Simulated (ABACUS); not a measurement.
An input for ABACUS 3.10.1 (Pa):

run_abacus.py

```python
"""Relaxation by an ASE optimiser with ABACUS as a small file-based calculator."""
import re
import subprocess
import spglib
from ase import Atoms
import numpy as np
from ase.calculators.calculator import Calculator, all_changes
from ase.filters import FrechetCellFilter
from ase.io import read
from ase.optimize import BFGS
from ase.stress import full_3x3_to_voigt_6_stress
from ase.units import Bohr, GPa

atoms = read("Pa.cif")
cell, frac, numbers = spglib.standardize_cell((atoms.cell[:], atoms.get_scaled_positions(), atoms.numbers), to_primitive=True, symprec=1e-4)
atoms = Atoms(numbers=numbers, cell=cell, scaled_positions=frac, pbc=True)  # the primitive cell
atoms = atoms[(-atoms.numbers).argsort(kind="stable")]  # ABACUS lists atoms element by element
pseudo = {'Pa': 'Pa.upf'}
orbital = {'Pa': 'Pa_confined-atom_8au_3s2p3d2f.orb'}
magmoms = None
kmesh = [8, 8, 7]
params = {
    'suffix': 'Pa',
    'calculation': 'scf',
    'basis_type': 'lcao',
    'pseudo_dir': './',
    'orbital_dir': './',
    'symmetry': 1,
    'dft_functional': 'GGA_X_PW91+GGA_C_PW91',
    'ecutwfc': 100,
    'pseudo_rcut': 7,
    'nspin': 1,
    'nbands': 16,
    'ks_solver': 'genelpa',
    'smearing_method': 'gauss',
    'smearing_sigma': 0.00734986,
    'scf_thr': 1e-07,
    'scf_nmax': 100,
    'mixing_type': 'broyden',
    'mixing_beta': 0.7,
    'cal_force': 1,
    'cal_stress': 1,
    'vdw_method': 'd2',
    'out_mul': 1,
}

def write_input(atoms):
    symbols = atoms.get_chemical_symbols()
    elements = list(dict.fromkeys(symbols))
    lines = ["ATOMIC_SPECIES"] + [f"{e} {atoms.get_masses()[symbols.index(e)]:.4f} {pseudo[e]}" for e in elements]
    if orbital:
        lines += ["", "NUMERICAL_ORBITAL"] + [orbital[e] for e in elements]
    lines += ["", "LATTICE_CONSTANT", f"{1 / Bohr:.10f}", "", "LATTICE_VECTORS"]
    lines += [" ".join(f"{x:.10f}" for x in v) for v in atoms.cell]
    lines += ["", "ATOMIC_POSITIONS", "Direct"]
    for e in elements:
        lines += ["", e, "0.0", str(symbols.count(e))]
        for i, p in enumerate(atoms.get_scaled_positions(wrap=False)):
            if symbols[i] == e:
                mag = "" if magmoms is None else " mag " + " ".join(str(x) for x in (magmoms[i] if isinstance(magmoms[i], list) else [magmoms[i]]))
                lines.append(" ".join(f"{x:.10f}" for x in p) + " 1 1 1" + mag)
    open("STRU", "w").write("\n".join(lines) + "\n")
    open("KPT", "w").write("K_POINTS\n0\nGamma\n%d %d %d 0 0 0\n" % tuple(kmesh))
    open("INPUT", "w").write("INPUT_PARAMETERS\n" + "".join(f"{k:<20s}{v}\n" for k, v in params.items()))

class Abacus(Calculator):
    implemented_properties = ["energy", "free_energy", "forces", "stress"]

    def calculate(self, atoms=None, properties=("energy",), system_changes=all_changes):
        super().calculate(atoms, properties, system_changes)
        write_input(self.atoms)
        subprocess.run(['mpirun', '-np', '4', 'abacus'], check=True)
        log = open("OUT.Pa/running_scf.log").read()
        if "charge density convergence is achieved" not in log:
            raise RuntimeError("SCF not converged")
        rows = lambda title, n: np.array([l.split()[-3:] for l in log.split(title)[-1].split("\n")[2:2 + n]], float)
        energy = float(re.findall(r"FINAL_ETOT_IS (\S+)", log)[-1])
        stress = -rows("TOTAL-STRESS", 3) / 10 * GPa  # ABACUS prints kbar, compression positive
        self.results = dict(energy=energy, free_energy=energy, forces=rows("TOTAL-FORCE", len(self.atoms)), stress=full_3x3_to_voigt_6_stress(stress))

atoms.calc = Abacus()
opt = BFGS(FrechetCellFilter(atoms), logfile="opt.log", trajectory="relax.traj")
print("optimiser converged:", opt.run(fmax=0.01, steps=60))
```

Pa.cif

```cif
data_Pa
_cell_length_a 3.12765045
_cell_length_b 3.21850783
_cell_length_c 3.24699383
_cell_angle_alpha 105.23116567
_cell_angle_beta 104.04680940
_cell_angle_gamma 118.57485001
_space_group_name_H-M_alt 'P-1'
_space_group_name_Hall '-P 1'
_space_group_IT_number 2
loop_
_space_group_symop_operation_xyz
'x,y,z'
'-x,-y,-z'
loop_
_atom_site_label
_atom_site_type_symbol
_atom_site_symmetry_multiplicity
_atom_site_Wyckoff_symbol
_atom_site_fract_x
_atom_site_fract_y
_atom_site_fract_z
_atom_site_occupancy
Pa1 Pa 1 a 0.0000000000 0.0000000000 0.0000000000 1
```

Potentials or basis: PseudoDojo NC SR 0.4.1 PBE standard, unnamed-code NC actinides, DZP LCAO (the cutoffs set its grid).

Command:

```sh
$ OMP_NUM_THREADS=1 python run_abacus.py > log
```

Question: Does this run start?

Answer: The run stopped without a result. It printed:

running log:

```text
[... set-up lines left out ...]

[... K-POINTS DIRECT COORDINATES: 226 rows ...]

 SETUP PLANE WAVES FOR WAVE FUNCTIONS
     energy cutoff for wavefunc (unit:Ry) = 100
              fft grid for wave functions = [ 40, 40, 40 ]
                    number of plane waves = 4333
                         number of sticks = 329

 PARALLEL PW FOR WAVE FUNCTIONS
     PROC   COLUMNS(POT)             PW
        1             82           1083
        2             82           1083
        3             83           1084
        4             82           1083
 --------------- sum -------------------
        4            329           4333

 SET NONLOCAL PSEUDOPOTENTIAL PROJECTORS
 max number of nonlocal projetors among all species is 8

 -------------------------------------------
 SELF-CONSISTENT
 -------------------------------------------
```

On the terminal:

```text
[... set-up lines left out ...]
[... 31 lines left out ...]
subprocess.CalledProcessError: Command '['mpirun', '-np', '4', 'abacus']' returned non-zero exit status 6.
```

Time and hardware: the PW91+D2 cell relaxation behind this lasted 1.9 s of wall time on 4 MPI ranks of Intel Xeon Platinum 8259CL (Skylake/Cascade Lake). The host was shared with other jobs, which can slow a run.
